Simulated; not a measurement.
# LuSc3F: a trial structure relaxed

Where does this trial cell of LuSc3F go when cell and atoms are let free?

Method: DFT PBE, scalar-relativistic, plane waves, PAW.

## Step 1: The structure to begin with

Symmetry: Cmmm, No. 65, orthorhombic system. Conventional cell: a = 5.726 Å, b = 6.343 Å, c = 4.033 Å, α = 90.00°, β = 90.00°, γ = 90.00°. Around Lu (site symmetry mmm) lie 6 Sc at 2.02 to 2.14 Å. Sc (site symmetry mmm) is surrounded by 2 Lu at 2.02 Å and 2 F at 2.86 Å. Sc (site symmetry 2/m) has 2 Lu at 2.14 Å and 6 Sc at 2.86 to 2.94 Å and 4 F at 2.94 Å as nearest neighbours. F (site symmetry mmm) has 12 Sc at 2.86 to 3.17 Å as nearest neighbours.

As a file:

```
Lu Sc F
1.0
     2.86301   -3.17172    0.00000
     2.86301    3.17172    0.00000
     0.00000    0.00000    4.03311
Lu Sc F
1 3 1
Cartesian
  0.0000 0.0000 0.0000
  0.0000 0.0000 2.0166
  1.4315 1.5859 0.0000
  1.4315 -1.5859 0.0000
  2.8630 0.0000 2.0166
```

The cell is invented: species swapped into a database cell of NaIO3 (Cmmm, No. 65), with Lu on the Na sites, F on the I sites and Sc on the O sites. The dimensions are guesses.

## Step 2: A first look at the guess

input.yaml reads:

```yaml
crystal:
  lattice:
    - [2.86301184, -3.17171914, 0.0]
    - [2.86301184, 3.17171914, 0.0]
    - [0.0, 0.0, 4.03311252]
  atoms:
    - { symbol: Lu, position: [0.0, 0.0, 0.0] }
    - { symbol: Sc, position: [0.0, 0.0, 0.5] }
    - { symbol: Sc, position: [0.0, 0.5, 0.0] }
    - { symbol: Sc, position: [0.5, 0.0, 0.0] }
    - { symbol: F, position: [0.5, 0.5, 0.5] }
basis:
  ecutwfc: 420
kpoints:
  mp_grid: { grid: [4, 4, 4] }
hamiltonian:
  xc: pbe
scf:
  occupations: { method: gaussian, width: 0.1 }
  lower_state_search: "off"
output:
  forces: true
  stress: true
  eigenvalues: true
```

Run with:

```sh
dft run input.yaml --threads 1 --pin off --max-ram 2560MiB --backend cpu --events-out ev --progress --plain --runs-dir out
```

Output, shortened:

```text
[...]
SCF converged after 11 iterations
Free energy (F): -21932.341627 eV
[...]
E sigma→0 (E₀):  -21932.328390 eV
Entropy (-TS):   -0.026474 eV (-5.295 meV/atom)
Fermi energy:    16.120318 eV
[...]
--- Forces (eV/Å), atoms counted from 1 ---
  atom   1  Lu     0.00000000     0.00000000     0.00000000
  atom   2  Sc    -0.00000000     0.00000000     0.00000000
  atom   3  Sc     0.00000000     0.00000000     0.00000000
  atom   4  Sc     0.00000000     0.00000000     0.00000000
  atom   5  F      0.00000000     0.00000000     0.00000000
[...]
--- Stress (GPa, compression-positive) ---
       60.710374       0.000000      -0.000000
        0.000000      66.958732       0.000000
       -0.000000       0.000000      73.244818
  P = ⅓ Tr σ = 66.9713 GPa (669.713 kbar)
--- Band table (eV; the first three rows and the last of 21) ---
[...]
```

Wall time 11 s (1 thread of Intel Xeon at 2.50GHz (Skylake/Cascade Lake), shared host); peak memory 0.4 GiB.

From the probe: pressure 67.0 GPa, largest force 0.00 eV/Å, gap on this mesh none (metal). A guess like this is first relaxed loosely on the coarse mesh.

## Step 3: Coarse relaxation

Changes to input.yaml since step 2:

```diff
@@ -24 +24,6 @@
   eigenvalues: true
+relax:
+  adjacent_minimum: "off"
+  f_tol: 0.04
+  max_steps: 70
+  cell: { stress_tol: 0.4 }
```

Run with:

```sh
dft run input.yaml --threads 1 --pin off --max-ram 2560MiB --backend cpu --events-out ev --progress --plain --runs-dir out
```

Output:

```text
Warning: RAYON_NUM_THREADS=1 ignored (pool sized by the plan → 1); use --threads N
Engine: dft, x86_64-unknown-linux-gnu
Pseudopotentials: kind: paw
Pseudopotential: Lu, paw, valence charge 25, recommended cutoff 420 eV (normal), Lu.paw
Pseudopotential: Sc, paw, valence charge 11, recommended cutoff 420 eV (normal), Sc.paw
Pseudopotential: F, paw, valence charge 7, recommended cutoff 420 eV (normal), F.paw
Functional definition: PBE
  parameter kappa = 0.804
  parameter beta = 0.06672455060314922
  exchange = pbe_x(kappa = kappa, mu = beta*pi^2/3)
  correlation = pbe_c(beta = beta)
Crystal: 5 atoms, lattice volume = 73.247 Å³
Basis set: ecut = 420 eV, 1443 PW (Γ), exchange–correlation on 60×60×54 points (8 copies of the dense FFT grid, shifted against one another)
Bands: 39, of which v1, the nominal top of the filled ones, is band 33 counted from 1 (32 counted from 0)
Symmetry: 8 space group operations
Space group: Cmmm (ITA 65), of the structure as read, at distance tolerance 4.2e-5 Å
k-points: 21 of 64
Non-local potential: Lu, projectors of the file, l = 0: 3, l = 1: 2, l = 2: 2, l = 3: 3
Non-local potential: Sc, projectors of the file, l = 0: 3, l = 1: 2, l = 2: 3, l = 3: 1
Non-local potential: F, projectors of the file, l = 0: 2, l = 1: 2, l = 2: 1
PAW form: soft (Blöchl's): semilocal exchange-correlation on the pseudo side does not see the compensation charge
PAW one-centre angular grid: Lu, 590 points (default); XC on 64 Gauss nodes
PAW one-centre angular grid: Sc, 590 points (default); XC on 64 Gauss nodes
PAW one-centre angular grid: F, 110 points (default); XC on 64 Gauss nodes
Initial density: superposition of atomic densities (neutral atoms: chi_scale 0, normalization atom), corrected by the library's trained network
Initial wavefunctions: pseudopotential atomic-orbital guess
Functional: x = pbe(κ = 0.804, μ = 0.2195149727645171), c = pbe(β = 0.06672455060314922)
SCF iter   1: F=—  HF=-21933.284232 eV  |F-HF|=—  |Δ(HF+E_count)|=         —  Δρ=6.23e-2  dr2=4.61e0  ethr=1.77e-3  ⟨swp⟩=6.5  Hψ=4262  notcnv=0
preconditioner: auto → Kerker (q_TF=auto, 2.675 Å⁻¹)  [metal: Δε(μ)=0.040 eV  Ē_g=16.020 eV  σ=0.100 eV  W_gap=0.22  n_scr=22 (ndim 8)  ℏωp=32.8 eV  f_vac=0.000  D(μ)=3.86/eV (n_scr^D=30)]
SCF iter   2: F=—  HF=-21932.664839 eV  |F-HF|=—  |Δ(HF+E_count)|=   6.19e-1  Δρ=2.64e-2  dr2=1.27e0  ethr=1.77e-3  ⟨swp⟩=3.3  Hψ=1565  notcnv=0  defer=21
SCF iter   3: F=—  HF=-21932.456620 eV  |F-HF|=—  |Δ(HF+E_count)|=   2.08e-1  Δρ=1.85e-2  dr2=4.13e-1  ethr=1.77e-3  ⟨swp⟩=3.2  Hψ=1489  notcnv=0  defer=22
SCF iter   4: F=—  HF=-21932.351916 eV  |F-HF|=—  |Δ(HF+E_count)|=   1.05e-1  Δρ=7.54e-3  dr2=4.76e-2  ethr=6.36e-4  ⟨swp⟩=3.4  Hψ=1619  notcnv=0  defer=22
SCF iter   5: F=—  HF=-21932.344191 eV  |F-HF|=—  |Δ(HF+E_count)|=   7.72e-3  Δρ=3.52e-3  dr2=1.24e-2  ethr=7.33e-5  ⟨swp⟩=2.4  Hψ=1790  notcnv=0  defer=23
SCF iter   6: F=—  HF=-21932.342688 eV  |F-HF|=—  |Δ(HF+E_count)|=   1.50e-3  Δρ=2.55e-3  dr2=2.84e-3  ethr=1.91e-5  ⟨swp⟩=2.0  Hψ=1447  notcnv=0  defer=23
SCF iter   7: F=—  HF=-21932.342393 eV  |F-HF|=—  |Δ(HF+E_count)|=   2.95e-4  Δρ=4.04e-4  dr2=8.14e-5  ethr=4.37e-6  ⟨swp⟩=2.0  Hψ=1194  notcnv=0  defer=23
SCF iter   8: F=—  HF=-21932.342357 eV  |F-HF|=—  |Δ(HF+E_count)|=   3.57e-5  Δρ=2.23e-4  dr2=3.57e-5  ethr=1.25e-7  ⟨swp⟩=2.9  Hψ=1847  notcnv=0  defer=23
SCF iter   9: F=—  HF=-21932.341627 eV  |F-HF|=—  |Δ(HF+E_count)|=   7.30e-4  Δρ=5.93e-5  dr2=2.83e-6  ethr=5.50e-8  ⟨swp⟩=2.0  Hψ=1394  notcnv=0  defer=23
SCF iter  10: F=—  HF=-21932.341627 eV  |F-HF|=—  |Δ(HF+E_count)|=   1.52e-7  Δρ=1.43e-5  dr2=1.41e-7  ethr=4.35e-9  ⟨swp⟩=2.4  Hψ=1481  notcnv=0  defer=23
SCF iter  11: F=-21932.341627 eV  HF=-21932.341627 eV  |F-HF|=2.26e-9  |Δ(HF+E_count)|=   1.07e-8  Δρ=3.94e-6  dr2=1.36e-8  ethr=1.54e-10  ⟨swp⟩=12.5  Hψ=5036  notcnv=0
SCF 1 converged in 11 iterations: F = -21932.341627 eV  dr2 = 1.36e-8
relax step   1: F+E_penalty+E_count = -21932.34162689 eV  Δ(F+E_penalty+E_count) = +0.000e0 eV  max|allowed force component| = 1.263e-29 eV/Å  Δτ_max = 0.0000 Å  P = +66.971 GPa  Ω = 73.247 Å³  (11 SCF iters, dr2 threshold 1.00e-7 eV, accepted)
[... from here on, the SCF cycles and remarks between the steps are left out ...]
relax step   2: F+E_penalty+E_count = -21935.70410232 eV  Δ(F+E_penalty+E_count) = -3.362e0 eV  max|allowed force component| = 4.039e-29 eV/Å  Δτ_max = 0.0000 Å  P = +42.720 GPa  Ω = 83.255 Å³  energy of the carried Pulay correction = -1.816e-2 eV  (9 SCF iters, dr2 threshold 5.00e-7 eV, accepted)
relax step   3: F+E_penalty+E_count = -21938.13201274 eV  Δ(F+E_penalty+E_count) = -2.428e0 eV  max|allowed force component| = 1.008e-29 eV/Å  Δτ_max = 0.0000 Å  P = +24.354 GPa  Ω = 95.191 Å³  energy of the carried Pulay correction = -3.689e-2 eV  (11 SCF iters, dr2 threshold 5.00e-7 eV, accepted)
relax step   4: F+E_penalty+E_count = -21939.53392460 eV  Δ(F+E_penalty+E_count) = -1.402e0 eV  max|allowed force component| = 6.311e-30 eV/Å  Δτ_max = 0.0000 Å  P = +10.742 GPa  Ω = 108.434 Å³  energy of the carried Pulay correction = -5.488e-2 eV  (10 SCF iters, dr2 threshold 5.00e-7 eV, accepted)
relax step   5: F+E_penalty+E_count = -21939.96264656 eV  Δ(F+E_penalty+E_count) = -4.287e-1 eV  max|allowed force component| = 1.862e-29 eV/Å  Δτ_max = 0.0000 Å  P = +0.691 GPa  Ω = 120.987 Å³  energy of the carried Pulay correction = -6.987e-2 eV  (9 SCF iters, dr2 threshold 5.00e-7 eV, accepted)
relax step   6: F+E_penalty+E_count = -21939.96692110 eV  Δ(F+E_penalty+E_count) = -4.275e-3 eV  max|allowed force component| = 1.041e-29 eV/Å  Δτ_max = 0.0000 Å  P = -0.064 GPa  Ω = 121.998 Å³  energy of the carried Pulay correction = -7.109e-2 eV  (9 SCF iters, dr2 threshold 5.00e-7 eV, accepted)
relax step   7: F+E_penalty+E_count = -21939.96834377 eV  Δ(F+E_penalty+E_count) = -1.423e-3 eV  max|allowed force component| = 1.041e-29 eV/Å  Δτ_max = 0.0000 Å  P = +0.026 GPa  Ω = 121.842 Å³  energy of the carried Pulay correction = -7.104e-2 eV  (7 SCF iters, dr2 threshold 5.00e-7 eV, accepted)
relax step   8: F+E_penalty+E_count = -21940.79462706 eV  Δ(F+E_penalty+E_count) = -8.263e-1 eV  max|allowed force component| = 1.073e-29 eV/Å  Δτ_max = 0.0000 Å  P = +7.595 GPa  Ω = 121.842 Å³  stress off target by 8.58e0 GPa  SCF on the basis re-selected at this cell (its energy is not comparable with the rows above)  (10 SCF iters)
relax step   9: F+E_penalty+E_count = -21941.22409168 eV  Δ(F+E_penalty+E_count) = -4.295e-1 eV  max|allowed force component| = 7.652e-30 eV/Å  Δτ_max = 0.0000 Å  P = +3.748 GPa  Ω = 134.347 Å³  energy of the carried Pulay correction = -1.461e-2 eV  (9 SCF iters, dr2 threshold 5.00e-7 eV, accepted)
relax step  10: F+E_penalty+E_count = -21941.40273385 eV  Δ(F+E_penalty+E_count) = -1.786e-1 eV  max|allowed force component| = 6.380e-30 eV/Å  Δτ_max = 0.0000 Å  P = +1.087 GPa  Ω = 146.241 Å³  energy of the carried Pulay correction = -3.441e-2 eV  (10 SCF iters, dr2 threshold 5.00e-7 eV, accepted)
relax step  11: F+E_penalty+E_count = -21941.43718785 eV  Δ(F+E_penalty+E_count) = -3.445e-2 eV  max|allowed force component| = 2.146e-29 eV/Å  Δτ_max = 0.0000 Å  P = -0.201 GPa  Ω = 152.698 Å³  energy of the carried Pulay correction = -4.417e-2 eV  (9 SCF iters, dr2 threshold 5.00e-7 eV, accepted)
relax step  12: F+E_penalty+E_count = -21941.45589147 eV  Δ(F+E_penalty+E_count) = -1.870e-2 eV  max|allowed force component| = 8.835e-30 eV/Å  Δτ_max = 0.0000 Å  P = -0.528 GPa  Ω = 153.913 Å³  energy of the carried Pulay correction = -4.599e-2 eV  (8 SCF iters, dr2 threshold 5.00e-7 eV, accepted)
relax step  13: F+E_penalty+E_count = -21941.48232053 eV  Δ(F+E_penalty+E_count) = -2.643e-2 eV  max|allowed force component| = 1.404e-29 eV/Å  Δτ_max = 0.0000 Å  P = -0.396 GPa  Ω = 152.075 Å³  energy of the carried Pulay correction = -4.344e-2 eV  (9 SCF iters, dr2 threshold 5.00e-7 eV, accepted)
relax step  14: F+E_penalty+E_count = -21941.50196603 eV  Δ(F+E_penalty+E_count) = -1.965e-2 eV  max|allowed force component| = 5.049e-29 eV/Å  Δτ_max = 0.0000 Å  P = -0.022 GPa  Ω = 148.971 Å³  energy of the carried Pulay correction = -3.893e-2 eV  (9 SCF iters, dr2 threshold 5.00e-7 eV, accepted)
relax step  15: F+E_penalty+E_count = -21941.51953448 eV  Δ(F+E_penalty+E_count) = -1.757e-2 eV  max|allowed force component| = 1.515e-29 eV/Å  Δτ_max = 0.0000 Å  P = +0.182 GPa  Ω = 146.588 Å³  energy of the carried Pulay correction = -3.537e-2 eV  (12 SCF iters, accepted)
relax step  16: F+E_penalty+E_count = -21941.53647289 eV  Δ(F+E_penalty+E_count) = -1.694e-2 eV  max|allowed force component| = 4.102e-30 eV/Å  Δτ_max = 0.0000 Å  P = -0.091 GPa  Ω = 144.816 Å³  energy of the carried Pulay correction = -3.270e-2 eV  (13 SCF iters, accepted)
relax step  17: F+E_penalty+E_count = -21941.53555974 eV  Δ(F+E_penalty+E_count) = +9.131e-4 eV  max|allowed force component| = 5.051e-29 eV/Å  Δτ_max = 0.0000 Å  P = -0.010 GPa  Ω = 141.655 Å³  energy of the carried Pulay correction = -2.769e-2 eV  (12 SCF iters, rejected (line search))
relax step  18: F+E_penalty+E_count = -21941.53871010 eV  Δ(F+E_penalty+E_count) = -2.237e-3 eV  max|allowed force component| = 1.830e-29 eV/Å  Δτ_max = 0.0000 Å  P = +0.158 GPa  Ω = 143.894 Å³  energy of the carried Pulay correction = -3.125e-2 eV  (12 SCF iters, accepted)
relax step  19: F+E_penalty+E_count = -21941.54180490 eV  Δ(F+E_penalty+E_count) = -3.095e-3 eV  max|allowed force component| = 4.307e-29 eV/Å  Δτ_max = 0.0000 Å  P = -0.025 GPa  Ω = 143.458 Å³  energy of the carried Pulay correction = -3.057e-2 eV  (9 SCF iters, dr2 threshold 5.00e-7 eV, accepted)
relax step  20: F+E_penalty+E_count = -21942.00808024 eV  Δ(F+E_penalty+E_count) = -4.663e-1 eV  max|allowed force component| = 4.859e-29 eV/Å  Δτ_max = 0.0000 Å  P = +3.208 GPa  Ω = 143.458 Å³  stress off target by 6.78e0 GPa  SCF on the basis re-selected at this cell (its energy is not comparable with the rows above)  (11 SCF iters)
relax step  21: F+E_penalty+E_count = -21942.17210281 eV  Δ(F+E_penalty+E_count) = -1.640e-1 eV  max|allowed force component| = 5.049e-29 eV/Å  Δτ_max = 0.0000 Å  P = +2.338 GPa  Ω = 148.021 Å³  energy of the carried Pulay correction = -3.618e-3 eV  (11 SCF iters, dr2 threshold 5.00e-7 eV, accepted)
relax step  22: F+E_penalty+E_count = -21942.36299354 eV  Δ(F+E_penalty+E_count) = -1.909e-1 eV  max|allowed force component| = 1.625e-29 eV/Å  Δτ_max = 0.0000 Å  P = +1.820 GPa  Ω = 150.821 Å³  energy of the carried Pulay correction = -6.492e-3 eV  (10 SCF iters, dr2 threshold 5.00e-7 eV, accepted)
relax step  23: F+E_penalty+E_count = -21942.55149857 eV  Δ(F+E_penalty+E_count) = -1.885e-1 eV  max|allowed force component| = 7.589e-29 eV/Å  Δτ_max = 0.0000 Å  P = +1.436 GPa  Ω = 152.645 Å³  energy of the carried Pulay correction = -8.728e-3 eV  (10 SCF iters, dr2 threshold 5.00e-7 eV, accepted)
relax step  24: F+E_penalty+E_count = -21942.76054270 eV  Δ(F+E_penalty+E_count) = -2.090e-1 eV  max|allowed force component| = 2.019e-29 eV/Å  Δτ_max = 0.0000 Å  P = +1.190 GPa  Ω = 152.277 Å³  energy of the carried Pulay correction = -8.755e-3 eV  (9 SCF iters, dr2 threshold 5.00e-7 eV, accepted)
relax step  25: F+E_penalty+E_count = -21942.92177451 eV  Δ(F+E_penalty+E_count) = -1.612e-1 eV  max|allowed force component| = 1.012e-29 eV/Å  Δτ_max = 0.0000 Å  P = +1.026 GPa  Ω = 149.714 Å³  energy of the carried Pulay correction = -6.649e-3 eV  (10 SCF iters, dr2 threshold 5.00e-7 eV, accepted)
relax step  26: F+E_penalty+E_count = -21942.93325762 eV  Δ(F+E_penalty+E_count) = -1.148e-2 eV  max|allowed force component| = 1.077e-29 eV/Å  Δτ_max = 0.0000 Å  P = +0.801 GPa  Ω = 150.643 Å³  energy of the carried Pulay correction = -7.775e-3 eV  (8 SCF iters, dr2 threshold 5.00e-7 eV, accepted)
relax step  27: F+E_penalty+E_count = -21942.94650988 eV  Δ(F+E_penalty+E_count) = -1.325e-2 eV  max|allowed force component| = 5.751e-29 eV/Å  Δτ_max = 0.0000 Å  P = +0.049 GPa  Ω = 154.278 Å³  energy of the carried Pulay correction = -1.157e-2 eV  (8 SCF iters, dr2 threshold 5.00e-7 eV, accepted)
relax step  28: F+E_penalty+E_count = -21943.05974624 eV  Δ(F+E_penalty+E_count) = -1.132e-1 eV  max|allowed force component| = 2.808e-29 eV/Å  Δτ_max = 0.0000 Å  P = +0.842 GPa  Ω = 154.278 Å³  stress off target by 1.75e0 GPa  SCF on the basis re-selected at this cell (its energy is not comparable with the rows above)  (7 SCF iters)
relax step  29: F+E_penalty+E_count = -21943.08168380 eV  Δ(F+E_penalty+E_count) = -2.194e-2 eV  max|allowed force component| = 2.785e-29 eV/Å  Δτ_max = 0.0000 Å  P = +0.284 GPa  Ω = 158.330 Å³  energy of the carried Pulay correction = -2.886e-3 eV  (8 SCF iters, dr2 threshold 5.00e-7 eV, accepted)
relax step  30: F+E_penalty+E_count = -21943.08343543 eV  Δ(F+E_penalty+E_count) = -1.752e-3 eV  max|allowed force component| = 4.429e-29 eV/Å  Δτ_max = 0.0000 Å  P = +0.010 GPa  Ω = 160.573 Å³  energy of the carried Pulay correction = -4.734e-3 eV  (7 SCF iters, dr2 threshold 5.00e-7 eV, accepted)
relax step  31: F+E_penalty+E_count = -21943.08879031 eV  Δ(F+E_penalty+E_count) = -5.355e-3 eV  max|allowed force component| = 4.794e-29 eV/Å  Δτ_max = 0.0000 Å  P = +0.025 GPa  Ω = 160.573 Å³  stress off target by 7.46e-2 GPa  SCF on the basis re-selected at this cell (its energy is not comparable with the rows above)  (6 SCF iters)
basis re-selected at this cell: Δ(F+E_penalty+E_count) = -5.355e-3 eV, ΔP = +0.015 GPa vs the last step (what re-selecting the basis moved, of the pressure what is left beyond the Pulay correction that the steps carried, after the strain that the cell walked since its last selection, with what the two solves' SCF thresholds leave and, on support functions, any second-order correction that the steps lacked; it is no measure of the basis error at this ecutwfc). This SCF's stress stands 7.46e-2 GPa from its target on what of the cell is left free (relax.cell.stress_tol is 4.00e-1 GPa) and its largest allowed force component is 4.79e-29 eV/Å (relax.f_tol is 4.00e-2 eV/Å): within both
SCF converged after 6 iterations
Free energy (F): -21943.088790 eV
Harris-Foulkes:  -21943.088790 eV  (|F-HF|=1.43e-9)
Internal energy: -21943.050594 eV  (E = F + TS)
E sigma→0 (E₀):  -21943.069692 eV
Entropy (-TS):   -0.038196 eV (-7.639 meV/atom)
Fermi energy:    5.954620 eV
--- Per-component energies (eV) ---
  E_band       = -858.835148
  E_kinetic    = 1411.340687
  E_local      = -13217.837492  (includes V_loc(G=0)·N_el)
  E_nonlocal   = 911.765604
  E_hartree    = 5424.990783
  E_xc         = -607.540313
  E_vxc        = -743.465325  (∫ρ·V_xc dr)
  E_paw        = -10446.513928  (= ΣΔE_a)
  E_vpaw       = -70.622903  (= ΣTr[D̂ρ^β])
  E_aug_tail   = 0.002111  (compensation charges beyond the density's cutoff)
  E_ewald      = -5419.258047
  E_smearing   = -0.038196  (= −TS)
  E_closure    = -0.000000  (closes the sum)
  Σ components = -21943.088790   (vs F -21943.088790, Δ=0.00e0)
--- Forces (eV/Å), atoms counted from 1 ---
  atom   1  Lu    -0.00000000     0.00000000     0.00000000
  atom   2  Sc    -0.00000000     0.00000000     0.00000000
  atom   3  Sc    -0.00000000     0.00000000     0.00000000
  atom   4  Sc     0.00000000     0.00000000     0.00000000
  atom   5  F      0.00000000     0.00000000     0.00000000
  max |Σ_I F_I| component: 7.58e-29 eV/Å
--- Stress (GPa, compression-positive) ---
       -0.034058       0.000000       0.000000
       -0.000000       0.074589       0.000000
        0.000000       0.000000       0.034589
  P = ⅓ Tr σ = 0.0250 GPa (0.250 kbar)
--- Band table (eV; the first three rows and the last of 21) ---
  k-point 0: bands = ["-50.5811", "-44.6902", "-43.3668", "-42.4345", "-23.7428", "-23.3449", "-23.3428", "-23.1885", "-22.0025", "-21.9294", "-21.4695", "-21.2968", "-21.1989", "-21.1899", "-21.0567", "-19.7007", "-17.8994", "0.1576", "0.6150", "0.6231", "0.6310", "0.6536", "0.6643", "0.7209", "0.7227", "0.7891", "0.8803", "2.0688", "4.4198", "4.8650", "5.0950", "5.3575", "5.5724", "5.7324", "6.5316", "6.8191", "6.9838", "7.2038", "7.4617"]
[... 3 lines left out ...]
--- Relaxed structure (27 steps of the walk, 26 accepted, 4 SCFs on fresh bases) ---
  F+E_penalty+E_count = -21943.08879031 eV   max|allowed force component| = 4.794e-29 eV/Å   (the final SCF, on the basis selected at the relaxed cell)
  cell:  # Å, volume = 160.5728 Å³
    - [2.2418262103238487, -5.792871555243905, -2.3932369723135237e-16]
    - [2.2418262103238487, 5.792871555243905, 2.3932369723135237e-16]
    - [2.6686560940823154e-32, 3.0432057727420866e-16, 6.182244896010334]
  atoms:
    - { symbol: Lu, position: [9.420713757681795e-35, 4.4043236479923855e-35, 1.3990120176332148e-38] }
    - { symbol: Sc, position: [-3.0814879110195774e-33, 1.5407439555097887e-33, 0.5] }
    - { symbol: Sc, position: [-5.551115123125783e-17, 0.5, 0.0] }
    - { symbol: Sc, position: [0.5, -5.551115123125783e-17, 0.0] }
    - { symbol: F, position: [0.5, 0.5, 0.5] }
```

It took 9.9 min on 1 thread of Intel Xeon at 2.50GHz (Skylake/Cascade Lake), shared host; peak memory 0.54 GiB.

Relaxation path:

| step | E - E(step 1) (eV/cell) | largest force component (eV/Å) | pressure (GPa) | volume (Å³) |
| --- | --- | --- | --- | --- |
| 1 | 0.0000 | 0.0000 | 66.97 | 73.25 |
| 2 | -3.3625 | 0.0000 | 42.72 | 83.26 |
| 3 | -5.7904 | 0.0000 | 24.35 | 95.19 |
| 4 | -7.1923 | 0.0000 | 10.74 | 108.43 |
| 5 | -7.6210 | 0.0000 | 0.69 | 120.99 |
| 6 | -7.6253 | 0.0000 | -0.06 | 122.00 |
| 7 | -7.6267 | 0.0000 | 0.03 | 121.84 |
| 8 | -8.4530 | 0.0000 | 7.60 | 121.84 |
| 9 | -8.8825 | 0.0000 | 3.75 | 134.35 |
| 10 | -9.0611 | 0.0000 | 1.09 | 146.24 |
| 11 | -9.0956 | 0.0000 | -0.20 | 152.70 |
| 12 | -9.1143 | 0.0000 | -0.53 | 153.91 |
| 13 | -9.1407 | 0.0000 | -0.40 | 152.07 |
| 14 | -9.1603 | 0.0000 | -0.02 | 148.97 |
| 15 | -9.1779 | 0.0000 | 0.18 | 146.59 |
| 16 | -9.1948 | 0.0000 | -0.09 | 144.82 |
| 17 | -9.1939 | 0.0000 | -0.01 | 141.65 |
| 18 | -9.1971 | 0.0000 | 0.16 | 143.89 |
| 19 | -9.2002 | 0.0000 | -0.02 | 143.46 |
| 20 | -9.6665 | 0.0000 | 3.21 | 143.46 |
| 21 | -9.8305 | 0.0000 | 2.34 | 148.02 |
| 22 | -10.0214 | 0.0000 | 1.82 | 150.82 |
| 23 | -10.2099 | 0.0000 | 1.44 | 152.64 |
| 24 | -10.4189 | 0.0000 | 1.19 | 152.28 |
| 25 | -10.5801 | 0.0000 | 1.03 | 149.71 |
| 26 | -10.5916 | 0.0000 | 0.80 | 150.64 |
| 27 | -10.6049 | 0.0000 | 0.05 | 154.28 |
| 28 | -10.7181 | 0.0000 | 0.84 | 154.28 |
| 29 | -10.7401 | 0.0000 | 0.28 | 158.33 |
| 30 | -10.7418 | 0.0000 | 0.01 | 160.57 |
| 31 | -10.7472 | 0.0000 | 0.03 | 160.57 |

Step 1 is the start. Steps 8, 20, 28, 31 each repeat the geometry before them on a plane-wave basis chosen anew, so the energy can jump there without any move. Step 17 was tried and not accepted.

Lengths and angles in the start's conventional setting:

|  | before | after | change |
| --- | --- | --- | --- |
| a (Å) | 5.726 | 4.484 | -21.7 % |
| b (Å) | 6.343 | 11.586 | +82.6 % |
| c (Å) | 4.033 | 6.182 | +53.3 % |
| volume (Å³/atom) | 14.65 | 32.11 | +119.2 % |
| shortest distance (Å) | 2.017 | 2.242 | +11.2 % |
| space group (0.01 Å) | Cmmm | Cmmm | same |

Forces and stress were held to the start's 8 operations: a distortion of lower symmetry was not tested.

[end of part 1 of 2]
